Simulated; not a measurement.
What does this script print? It uses an electronic-structure code through its Python package.

`run_bde.py`:
```python
import dft as az

params = {
    'basis_set': 'def2-TZVP',
    'xc': 'b3lyp',
}


def energy(molecule, charge=0, unpaired=0):
    calc = molecule.calculation().basis(gaussian=params['basis_set']).functional(params['xc'])
    if charge:
        calc = calc.charge(charge)
    if unpaired:
        calc = calc.spin('collinear', total=unpaired)
    return calc.run(threads=1).report['free_energy_ev']

def without(molecule, index):
    rest = az.Crystal.molecule()
    for i, site in enumerate(molecule.cartesian_sites):
        if i != index:
            rest = rest.atom(site.symbol, site.position_ang)
    return rest

geometry_ang = [
    ('F', (-0.5029, 1.9173, -0.6483)),
    ('C', (-0.3756, 0.9712, 0.3129)),
    ('C', (0.9741, 0.224, 0.3252)),
    ('N', (0.3642, -0.8089, -0.5335)),
    ('C', (-0.9674, -0.4089, -0.0406)),
    ('H', (-0.6833, 1.3486, 1.2935)),
    ('H', (1.2798, -0.17, 1.3)),
    ('H', (1.8092, 0.7443, -0.1493)),
    ('H', (0.6385, -1.7749, -0.3182)),
    ('H', (0.4929, -0.6225, -1.5393)),
    ('H', (-1.7356, -0.4113, -0.8172)),
    ('H', (-1.2939, -1.009, 0.815)),
]
geometry = az.Crystal.molecule()
for symbol, xyz in geometry_ang:
    geometry = geometry.atom(symbol, xyz)

whole = energy(geometry, 1)
hydrogen = energy(az.Crystal.molecule().atom('H', (0, 0, 0)), 0, 1)
print(f'E(molecule) = {whole:.5f} eV, E(H) = {hydrogen:.5f} eV')
for index in [5, 11, 9]:
    radical = energy(without(geometry, index), 1, 1)
    print(f'H{index}: homolysis {96.485332 * (radical + hydrogen - whole):.1f} kJ/mol')
    anion = energy(without(geometry, index), 0)
    print(f'H{index}: loss of a proton {96.485332 * (anion - whole):.1f} kJ/mol')
```

Output of `python run_bde.py`:
```text
E(molecule) = -7427.11767 eV, E(H) = -13.66431 eV
H5: homolysis 473.0 kJ/mol
H5: loss of a proton 1275.8 kJ/mol
H11: homolysis 501.2 kJ/mol
H11: loss of a proton 1163.5 kJ/mol
H9: homolysis 506.4 kJ/mol
H9: loss of a proton 941.8 kJ/mol
```

What to keep in mind:
- Total energies depend on the basis set; only differences at equal settings carry meaning.
- The geometry is a force-field or estimated start, not a minimum of this method, and the basis set is short of its limit. All parts are taken at fixed geometry, without zero-point energy.
- b3lyp holds the VWN-RPA fit, as in Gaussian; the form of ORCA and Turbomole is b3lyp5.
- Timing: 68 s on 1 thread of Arm Neoverse V1, with other jobs on the host, peak memory 0.52 GiB.
